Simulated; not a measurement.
# ScMo3: from a guess to a relaxed structure, part 2 of 3

The task: take a trial cell of ScMo3 to zero force and stress, then test the end with a random kick.

DFT PBE, scalar-relativistic, plane waves, PAW. The steps go on from the part before.

### Step 6. Full relaxation

The end of the coarse run is made exact in the group found at a tolerance of 0.06 Å and reduced to its primitive cell.

Contents of input.yaml:

```yaml
crystal:
  lattice:
    - [0.0, 3.2153013125, 3.2153013125]
    - [3.2153013125, 0.0, 3.2153013125]
    - [3.2153013125, 3.2153013125, 0.0]
  atoms:
    - { symbol: Sc, position: [0.0, 0.0, 0.0] }
    - { symbol: Mo, position: [0.25, 0.25, 0.25] }
    - { symbol: Mo, position: [0.75, 0.75, 0.75] }
    - { symbol: Mo, position: [0.5, 0.5, 0.5] }
basis:
  ecutwfc: 420
kpoints:
  mp_grid: { grid: [12, 12, 12] }
hamiltonian:
  xc: pbe
scf:
  occupations: { method: gaussian, width: 0.1 }
output:
  forces: true
  stress: true
  eigenvalues: true
relax:
  adjacent_minimum: "off"
  f_tol: 0.01
  max_steps: 80
  cell: { stress_tol: 0.05 }
```

Run with:

```sh
$ dft run input.yaml --threads 1 --pin off --max-ram 2560MiB --backend cpu --events-out ev --progress --plain --runs-dir out
```

The log of the run:

```text
Warning: RAYON_NUM_THREADS=1 ignored (pool sized by the plan → 1); use --threads N
Engine: dft, x86_64-unknown-linux-gnu
Pseudopotentials: kind: paw
Pseudopotential: Sc, paw, valence charge 11, recommended cutoff 420 eV (normal), Sc.paw
Pseudopotential: Mo, paw, valence charge 14, recommended cutoff 420 eV (normal), Mo.paw
Functional definition: PBE
  parameter kappa = 0.804
  parameter beta = 0.06672455060314922
  exchange = pbe_x(kappa = kappa, mu = beta*pi^2/3)
  correlation = pbe_c(beta = beta)
Crystal: 4 atoms, lattice volume = 66.481 Å³
Basis set: ecut = 420 eV, 1291 PW (Γ), exchange–correlation on 64×64×64 points (8 copies of the dense FFT grid, shifted against one another)
Bands: 32, of which v1, the nominal top of the filled ones, is band 27 counted from 1 (26 counted from 0)
Symmetry: 48 space group operations
Space group: Fm-3m (ITA 225), of the structure as read, at distance tolerance 4.1e-5 Å
k-points: 72 of 1728
Non-local potential: Sc, projectors of the file, l = 0: 3, l = 1: 2, l = 2: 3, l = 3: 1
Non-local potential: Mo, projectors of the file, l = 0: 3, l = 1: 2, l = 2: 2, l = 3: 1
PAW form: soft (Blöchl's): semilocal exchange-correlation on the pseudo side does not see the compensation charge
PAW one-centre angular grid: Sc, 590 points (default); XC on 64 Gauss nodes
PAW one-centre angular grid: Mo, 590 points (default); XC on 64 Gauss nodes
Initial density: superposition of atomic densities (neutral atoms: chi_scale 0, normalization atom), corrected by the library's trained network
Initial wavefunctions: pseudopotential atomic-orbital guess
Functional: x = pbe(κ = 0.804, μ = 0.2195149727645171), c = pbe(β = 0.06672455060314922)
SCF iter   1: F=—  HF=-17003.379964 eV  |F-HF|=—  |Δ(HF+E_count)|=         —  Δρ=5.51e-3  dr2=3.38e-2  ethr=1.77e-3  ⟨swp⟩=4.2  Hψ=7592  notcnv=0
preconditioner: auto → Kerker (q_TF=auto, 2.627 Å⁻¹)  [metal: Δε(μ)=0.025 eV  Ē_g=3.659 eV  σ=0.100 eV  W_gap=0.14  n_scr=14 (ndim 8)  ℏωp=20.9 eV  f_vac=0.000  D(μ)=4.08/eV (n_scr^D=50)]
SCF iter   2: F=—  HF=-17003.379427 eV  |F-HF|=—  |Δ(HF+E_count)|=   5.38e-4  Δρ=2.63e-3  dr2=7.06e-3  ethr=6.37e-5  ⟨swp⟩=1.8  Hψ=3042  notcnv=0
SCF iter   3: F=—  HF=-17003.378917 eV  |F-HF|=—  |Δ(HF+E_count)|=   5.10e-4  Δρ=4.15e-4  dr2=1.02e-4  ethr=1.33e-5  ⟨swp⟩=2.0  Hψ=2849  notcnv=0
SCF iter   4: F=—  HF=-17003.378911 eV  |F-HF|=—  |Δ(HF+E_count)|=   6.34e-6  Δρ=6.92e-5  dr2=2.72e-6  ethr=1.93e-7  ⟨swp⟩=2.5  Hψ=3623  notcnv=0
SCF iter   5: F=—  HF=-17003.378909 eV  |F-HF|=—  |Δ(HF+E_count)|=   1.47e-6  Δρ=1.32e-5  dr2=7.85e-8  ethr=5.13e-9  ⟨swp⟩=2.5  Hψ=3410  notcnv=0
SCF iter   6: F=-17003.378909 eV  HF=-17003.378909 eV  |F-HF|=1.38e-9  |Δ(HF+E_count)|=   1.06e-8  Δρ=2.70e-6  dr2=4.10e-9  ethr=1.48e-10  ⟨swp⟩=3.6  Hψ=8074  notcnv=0
SCF 1 converged in 6 iterations: F = -17003.378909 eV  dr2 = 4.10e-9
relax step   1: F+E_penalty+E_count = -17003.37890915 eV  Δ(F+E_penalty+E_count) = +0.000e0 eV  max|allowed force component| = 4.337e-18 eV/Å  Δτ_max = 0.0000 Å  P = -0.483 GPa  Ω = 66.481 Å³  (6 SCF iters, dr2 threshold 1.00e-7 eV, accepted)
Crystal: 4 atoms, lattice volume = 65.962 Å³
Basis set: ecut = 420 eV, 1243 PW (Γ), exchange–correlation on 64×64×64 points (8 copies of the dense FFT grid, shifted against one another)
Initial density: handed on by an earlier stage of this run
Initial wavefunctions: those handed on with the density
iter 1 solved again at ethr=3.71e-6 eV; its pass at ethr=3.10e-3 eV (dr2=1.96e-3 eV) is discarded
SCF iter   1: F=—  HF=-17003.378606 eV  |F-HF|=—  |Δ(HF+E_count)|=         —  Δρ=1.11e-3  dr2=1.96e-3  ethr=3.71e-6  ⟨swp⟩=2.3  Hψ=10925  notcnv=0
preconditioner: auto → Kerker (q_TF=auto, 2.631 Å⁻¹)  [metal: Δε(μ)=0.011 eV  Ē_g=3.690 eV  σ=0.100 eV  W_gap=0.06  n_scr=14 (ndim 8)  ℏωp=21.0 eV  f_vac=0.000  D(μ)=3.96/eV (n_scr^D=50)]
SCF iter   2: F=—  HF=-17003.378355 eV  |F-HF|=—  |Δ(HF+E_count)|=   2.51e-4  Δρ=4.51e-4  dr2=3.20e-4  ethr=3.71e-6  ⟨swp⟩=1.9  Hψ=2574  notcnv=0
SCF iter   3: F=—  HF=-17003.378302 eV  |F-HF|=—  |Δ(HF+E_count)|=   5.23e-5  Δρ=1.12e-4  dr2=1.14e-5  ethr=6.04e-7  ⟨swp⟩=2.0  Hψ=2944  notcnv=0
iter 4 did not close the SCF: its close was put off for the readings that it lacked (scf_convergence_deferred on its scf_iter line)
SCF iter   4: F=-17003.378301 eV  HF=-17003.378301 eV  |F-HF|=8.67e-8  |Δ(HF+E_count)|=   9.37e-7  Δρ=2.35e-5  dr2=2.39e-7  ethr=2.15e-8  ⟨swp⟩=2.0  Hψ=2995  notcnv=0
iter 5 did not close the SCF: its close was put off for the readings that it lacked (scf_convergence_deferred on its scf_iter line)
SCF iter   5: F=-17003.378301 eV  HF=-17003.378301 eV  |F-HF|=1.16e-8  |Δ(HF+E_count)|=   2.13e-8  Δρ=4.48e-6  dr2=1.93e-8  ethr=4.51e-10  ⟨swp⟩=2.0  Hψ=4002  notcnv=0
SCF iter   6: F=-17003.378301 eV  HF=-17003.378301 eV  |F-HF|=9.82e-10  |Δ(HF+E_count)|=  3.17e-10  Δρ=1.10e-6  dr2=1.27e-9  ethr=3.65e-11  ⟨swp⟩=1.3  Hψ=5500  notcnv=0
SCF 2 converged in 6 iterations: F = -17003.378301 eV  dr2 = 1.27e-9
relax step   2: F+E_penalty+E_count = -17003.37830131 eV  Δ(F+E_penalty+E_count) = +6.078e-4 eV  max|allowed force component| = 2.284e-17 eV/Å  Δτ_max = 0.0000 Å  P = +0.950 GPa  Ω = 65.962 Å³  energy of the carried Pulay correction = +1.322e-4 eV  (6 SCF iters, dr2 threshold 4.00e-7 eV, rejected (line search))
Crystal: 4 atoms, lattice volume = 66.305 Å³
iter 1 solved again at ethr=1.66e-6 eV; its pass at ethr=3.10e-3 eV (dr2=8.78e-4 eV) is discarded
SCF iter   1: F=—  HF=-17003.379357 eV  |F-HF|=—  |Δ(HF+E_count)|=         —  Δρ=7.35e-4  dr2=8.64e-4  ethr=1.66e-6  ⟨swp⟩=2.4  Hψ=10705  notcnv=0
preconditioner: auto → Kerker (q_TF=auto, 2.628 Å⁻¹)  [metal: Δε(μ)=0.017 eV  Ē_g=3.670 eV  σ=0.100 eV  W_gap=0.10  n_scr=14 (ndim 8)  ℏωp=20.9 eV  f_vac=0.000  D(μ)=4.01/eV (n_scr^D=50)]
SCF iter   2: F=—  HF=-17003.379245 eV  |F-HF|=—  |Δ(HF+E_count)|=   1.12e-4  Δρ=2.97e-4  dr2=1.40e-4  ethr=1.63e-6  ⟨swp⟩=1.9  Hψ=2577  notcnv=0
SCF iter   3: F=—  HF=-17003.379221 eV  |F-HF|=—  |Δ(HF+E_count)|=   2.35e-5  Δρ=7.47e-5  dr2=4.99e-6  ethr=2.64e-7  ⟨swp⟩=2.0  Hψ=2937  notcnv=0
SCF iter   4: F=—  HF=-17003.379221 eV  |F-HF|=—  |Δ(HF+E_count)|=   1.40e-7  Δρ=1.49e-5  dr2=9.82e-8  ethr=9.42e-9  ⟨swp⟩=2.0  Hψ=2967  notcnv=0
SCF iter   5: F=—  HF=-17003.379221 eV  |F-HF|=—  |Δ(HF+E_count)|=   8.96e-9  Δρ=3.16e-6  dr2=1.17e-8  ethr=1.85e-10  ⟨swp⟩=2.0  Hψ=3414  notcnv=0
SCF iter   6: F=—  HF=-17003.379221 eV  |F-HF|=—  |Δ(HF+E_count)|=  6.88e-10  Δρ=7.08e-7  dr2=5.27e-10  ethr=2.21e-11  ⟨swp⟩=2.0  Hψ=2942  notcnv=0
SCF iter   7: F=-17003.379221 eV  HF=-17003.379221 eV  |F-HF|=0.00e0  |Δ(HF+E_count)|=  5.46e-11  Δρ=9.28e-8  dr2=4.81e-12  ethr=1.00e-12  ⟨swp⟩=4.3  Hψ=7325  notcnv=0
SCF 3 converged in 7 iterations: F = -17003.379221 eV  dr2 = 4.81e-12
relax step   3: F+E_penalty+E_count = -17003.37922126 eV  Δ(F+E_penalty+E_count) = -3.121e-4 eV  max|allowed force component| = 3.412e-17 eV/Å  Δτ_max = 0.0000 Å  P = -0.004 GPa  Ω = 66.305 Å³  energy of the carried Pulay correction = +4.467e-5 eV  (7 SCF iters, accepted)
Initial wavefunctions: pseudopotential atomic-orbital guess (no wavefunctions were taken with the density)
iter 1 solved again at ethr=3.86e-8 eV; its pass at ethr=3.10e-3 eV (dr2=2.05e-5 eV) is discarded
SCF iter   1: F=—  HF=-17003.379183 eV  |F-HF|=—  |Δ(HF+E_count)|=         —  Δρ=4.98e-6  dr2=2.25e-9  ethr=3.86e-8  ⟨swp⟩=3.0  Hψ=13204  notcnv=0
eigensolver tolerance schedule: the retry pair's looser diagonalisation over-reported the residual by 9088.20 of it (diagonalisation noise at 0.13 of the residual, at the tolerance the schedule requests for it); recorded, not acted on — ethr = c·dr2/N_el stays at c = 1.0e-1
preconditioner: auto → Kerker (q_TF=auto, 2.628 Å⁻¹)  [metal: Δε(μ)=0.019 eV  Ē_g=3.670 eV  σ=0.100 eV  W_gap=0.11  n_scr=14 (ndim 8)  ℏωp=20.9 eV  f_vac=0.000  D(μ)=4.01/eV (n_scr^D=50)]
SCF iter   2: F=—  HF=-17003.379183 eV  |F-HF|=—  |Δ(HF+E_count)|=   1.62e-7  Δρ=2.46e-6  dr2=6.80e-10  ethr=4.25e-12  ⟨swp⟩=3.3  Hψ=5338  notcnv=0
SCF iter   3: F=—  HF=-17003.379183 eV  |F-HF|=—  |Δ(HF+E_count)|=  2.66e-10  Δρ=5.14e-7  dr2=6.68e-11  ethr=1.28e-12  ⟨swp⟩=2.0  Hψ=4192  notcnv=0
iter 4 did not close the SCF: its close was put off for the readings that it lacked (scf_convergence_deferred on its scf_iter line)
SCF iter   4: F=-17003.379183 eV  HF=-17003.379183 eV  |F-HF|=1.09e-11  |Δ(HF+E_count)|=  1.09e-11  Δρ=1.97e-7  dr2=1.51e-11  ethr=1.00e-12  ⟨swp⟩=1.0  Hψ=2304  notcnv=0
iter 5 did not close the SCF: its close was put off for the readings that it lacked (scf_convergence_deferred on its scf_iter line)
SCF iter   5: F=-17003.379183 eV  HF=-17003.379183 eV  |F-HF|=0.00e0  |Δ(HF+E_count)|=  3.64e-12  Δρ=3.67e-8  dr2=3.55e-13  ethr=1.00e-12  ⟨swp⟩=1.0  Hψ=2304  notcnv=0
iter 6 did not close the SCF: its close was put off for the readings that it lacked (scf_convergence_deferred on its scf_iter line)
SCF iter   6: F=-17003.379183 eV  HF=-17003.379183 eV  |F-HF|=3.64e-12  |Δ(HF+E_count)|=    0.00e0  Δρ=1.31e-8  dr2=6.14e-14  ethr=1.00e-12  ⟨swp⟩=1.0  Hψ=2304  notcnv=0
iter 7 did not close the SCF: its close was put off for the readings that it lacked (scf_convergence_deferred on its scf_iter line)
SCF iter   7: F=-17003.379183 eV  HF=-17003.379183 eV  |F-HF|=7.28e-12  |Δ(HF+E_count)|=  3.64e-12  Δρ=4.77e-9  dr2=8.31e-15  ethr=1.00e-12  ⟨swp⟩=1.0  Hψ=2304  notcnv=0
SCF iter   8: F=-17003.379183 eV  HF=-17003.379183 eV  |F-HF|=1.09e-11  |Δ(HF+E_count)|=  3.64e-12  Δρ=1.23e-9  dr2=6.38e-16  ethr=1.00e-12  ⟨swp⟩=1.0  Hψ=4896  notcnv=0
SCF 4 converged in 8 iterations: F = -17003.379183 eV  dr2 = 6.38e-16
relax step   4: F+E_penalty+E_count = -17003.37918270 eV  Δ(F+E_penalty+E_count) = +3.856e-5 eV  max|allowed force component| = 3.354e-17 eV/Å  Δτ_max = 0.0000 Å  P = -0.003 GPa  Ω = 66.305 Å³  stress off target by 3.44e-3 GPa  SCF on the basis re-selected at this cell (its energy is not comparable with the rows above)  (8 SCF iters)
basis re-selected at this cell: Δ(F+E_penalty+E_count) = +3.856e-5 eV, ΔP = +0.000 GPa vs the last step (what re-selecting the basis moved, of the pressure what is left beyond the Pulay correction that the steps carried, after the strain that the cell walked since its last selection, with what the two solves' SCF thresholds leave and, on support functions, any second-order correction that the steps lacked; it is no measure of the basis error at this ecutwfc). This SCF's stress stands 3.44e-3 GPa from its target on what of the cell is left free (relax.cell.stress_tol is 5.00e-2 GPa) and its largest allowed force component is 3.35e-17 eV/Å (relax.f_tol is 1.00e-2 eV/Å): within both
SCF converged after 8 iterations
Free energy (F): -17003.379183 eV
Harris-Foulkes:  -17003.379183 eV  (|F-HF|=1.09e-11)
Internal energy: -17003.359132 eV  (E = F + TS)
E sigma→0 (E₀):  -17003.369157 eV
Entropy (-TS):   -0.020050 eV (-5.013 meV/atom)
Fermi energy:    17.935887 eV
--- Per-component energies (eV) ---
  E_band       = -331.823342
  E_kinetic    = 1586.945811
  E_local      = -3199.738687  (includes V_loc(G=0)·N_el)
  E_nonlocal   = 514.094265
  E_hartree    = 1066.604041
  E_xc         = -655.315329
  E_vxc        = -816.917358  (∫ρ·V_xc dr)
  E_paw        = -10560.302451  (= ΣΔE_a)
  E_vpaw       = -549.415594  (= ΣTr[D̂ρ^β])
  E_aug_tail   = 0.000139  (compensation charges beyond the density's cutoff)
  E_ewald      = -5755.646921
  E_smearing   = -0.020050  (= −TS)
  E_closure    = 0.000000  (closes the sum)
  Σ components = -17003.379183   (vs F -17003.379183, Δ=0.00e0)
--- Forces (eV/Å), atoms counted from 1 ---
  atom   1  Sc     0.00000000     0.00000000     0.00000000
  atom   2  Mo    -0.00000000    -0.00000000    -0.00000000
  atom   3  Mo     0.00000000     0.00000000     0.00000000
  atom   4  Mo     0.00000000     0.00000000     0.00000000
  max |Σ_I F_I| component: 6.94e-18 eV/Å
--- Stress (GPa, compression-positive) ---
       -0.003439      -0.000000      -0.000000
       -0.000000      -0.003439      -0.000000
       -0.000000      -0.000000      -0.003439
  P = ⅓ Tr σ = -0.0034 GPa (-0.034 kbar)
--- Band table (eV; the first three rows and the last of 72) ---
  k-point 0: bands = ["-42.6611", "-42.3490", "-42.3359", "-30.0947", "-16.8608", "-16.8608", "-16.8608", "-16.5776", "-16.5776", "-16.5776", "-16.2297", "-16.2297", "-16.2297", "-8.8316", "-8.8316", "-8.8316", "11.7632", "13.9762", "13.9762", "16.1161", "16.1161", "16.1161", "16.4854", "16.4854", "16.4854", "18.3991", "18.3991", "18.3991", "20.2298", "20.2298", "20.8312", "20.8312"]
  k-point 1: bands = ["-42.6585", "-42.3498", "-42.3378", "-30.0950", "-16.8701", "-16.8683", "-16.8683", "-16.5707", "-16.5707", "-16.5584", "-16.2393", "-16.2292", "-16.2292", "-8.8323", "-8.8312", "-8.8312", "11.8702", "14.0463", "14.0463", "15.8876", "16.0642", "16.0642", "16.5356", "16.5356", "16.6394", "18.3459", "18.3459", "18.4441", "20.1955", "20.1955", "20.8265", "20.8265"]
  k-point 2: bands = ["-42.6511", "-42.3523", "-42.3428", "-30.0957", "-16.8881", "-16.8869", "-16.8869", "-16.5538", "-16.5538", "-16.5113", "-16.2673", "-16.2277", "-16.2277", "-8.8340", "-8.8302", "-8.8302", "12.1798", "14.2508", "14.2508", "15.5743", "15.9754", "15.9754", "16.6177", "16.6177", "16.7268", "18.1751", "18.1751", "18.5900", "20.1269", "20.1269", "20.8075", "20.8075"]
  k-point 71: bands = ["-42.6006", "-42.3732", "-42.3732", "-30.0999", "-17.0502", "-16.9012", "-16.9012", "-16.6217", "-16.3747", "-16.3739", "-16.2780", "-16.2780", "-16.2208", "-8.8312", "-8.8312", "-8.8150", "14.5193", "14.5193", "14.6331", "14.7170", "16.2130", "16.7450", "16.7450", "17.0465", "17.1293", "17.1293", "17.5627", "18.3522", "19.5559", "19.8411", "19.8411", "20.0546"]
--- Relaxed structure (3 steps of the walk, 2 accepted, 1 SCFs on fresh bases) ---
  F+E_penalty+E_count = -17003.37918270 eV   max|allowed force component| = 3.354e-17 eV/Å   (the final SCF, on the basis selected at the relaxed cell)
  cell:  # Å, volume = 66.3050 Å³
    - [8.916901057567282e-35, 3.2124678854255766, 3.2124678854255766]
    - [3.2124678854255766, 2.5476860164477947e-35, 3.2124678854255766]
    - [3.2124678854255766, 3.2124678854255766, 3.8215290246716924e-35]
  atoms:
    - { symbol: Sc, position: [-5.4999023175321095e-37, 1.0878701675849762e-36, 1.583402150383258e-36] }
    - { symbol: Mo, position: [0.25, 0.25, 0.25] }
    - { symbol: Mo, position: [0.7500000000000001, 0.7500000000000001, 0.7500000000000001] }
    - { symbol: Mo, position: [0.5, 0.5, 0.5] }
```

It took 1.8 min on 1 thread of Intel Xeon at 2.50GHz (Skylake/Cascade Lake), shared host; peak memory 0.46 GiB.

Relaxation path:

```csv
step,energy from step 1 (eV/cell),largest force component (eV/Å),pressure (GPa),volume (Å³)
1,0.0000,0.0000,-0.48,66.48
2,0.0006,0.0000,0.95,65.96
3,-0.0003,0.0000,0.00,66.31
4,-0.0003,0.0000,0.00,66.31
```

Step 1 is the start. Step 4 repeats the geometry before it on a plane-wave basis chosen anew for that cell, so its energy need not be comparable with the rows above. Step 2 was tried and not accepted.

Lengths and angles in the start's conventional setting:

|  | before | after | change |
| --- | --- | --- | --- |
| a (Å) | 6.431 | 6.425 | -0.1 % |
| b (Å) | 6.431 | 6.425 | -0.1 % |
| c (Å) | 6.431 | 6.425 | -0.1 % |
| volume (Å³/atom) | 16.62 | 16.58 | -0.3 % |
| shortest distance (Å) | 2.785 | 2.782 | -0.1 % |
| space group (0.01 Å) | Fm-3m | Fm-3m | same |

Forces and stress were held to the start's 48 operations: a distortion of lower symmetry was not tested.

### Step 7. Reference for the kick test

Contents of input.yaml:

```yaml
crystal:
  lattice:
    - [-3.2124678854, 0.0, -3.2124678854]
    - [-3.2124678854, -3.2124678854, 0.0]
    - [-6.4249357709, 3.2124678854, 3.2124678854]
  atoms:
    - { symbol: Sc, position: [0.5, 0.5, 0.5] }
    - { symbol: Sc, position: [1.0, 1.0, 0.0] }
    - { symbol: Mo, position: [0.625, 0.625, 0.125] }
    - { symbol: Mo, position: [0.125, 0.125, 0.625] }
    - { symbol: Mo, position: [0.875, 0.875, 0.375] }
    - { symbol: Mo, position: [0.375, 0.375, 0.875] }
    - { symbol: Mo, position: [0.25, 0.25, 0.25] }
    - { symbol: Mo, position: [0.75, 0.75, 0.75] }
basis:
  ecutwfc: 420
kpoints:
  mp_grid: { grid: [6, 6, 6] }
hamiltonian:
  xc: pbe
scf:
  occupations: { method: gaussian, width: 0.2 }
  lower_state_search: "off"
output:
  forces: true
  stress: true
  eigenvalues: true
```

Run with:

```sh
$ dft run input.yaml --threads 1 --pin off --max-ram 2560MiB --backend cpu --events-out ev --progress --plain --runs-dir out
```

The log of the run (excerpt; [...] marks lines left out):

```text
[...]
SCF converged after 6 iterations
Free energy (F): -34006.801168 eV
[...]
E sigma→0 (E₀):  -34006.710858 eV
Entropy (-TS):   -0.180621 eV (-22.578 meV/atom)
Fermi energy:    17.955564 eV
[...]
--- Forces (eV/Å), atoms counted from 1 ---
  atom   1  Sc     0.00000000     0.00000000    -0.00000000
  atom   2  Sc     0.00000000     0.00000000    -0.00000000
  atom   3  Mo     0.01048803    -0.01048803    -0.01048803
[...]
  atom   5  Mo    -0.01048803     0.01048803     0.01048803
  atom   6  Mo    -0.01048803     0.01048803     0.01048803
  atom   7  Mo     0.00000000     0.00000000     0.00000000
  atom   8  Mo     0.00000000     0.00000000     0.00000000
[...]
--- Stress (GPa, compression-positive) ---
        0.289261       0.083176       0.083176
        0.083176       0.289261      -0.083176
        0.083176      -0.083176       0.289261
  P = ⅓ Tr σ = 0.2893 GPa (2.893 kbar)
--- Band table (eV; the first three rows and the last of 32) ---
[...]
```

It took 46 s on 1 thread of Intel Xeon at 2.50GHz (Skylake/Cascade Lake), shared host; peak memory 0.54 GiB.

The cell holds 8 atoms, 2 times the relaxed one.

(Part 2 of 3 ends here.)
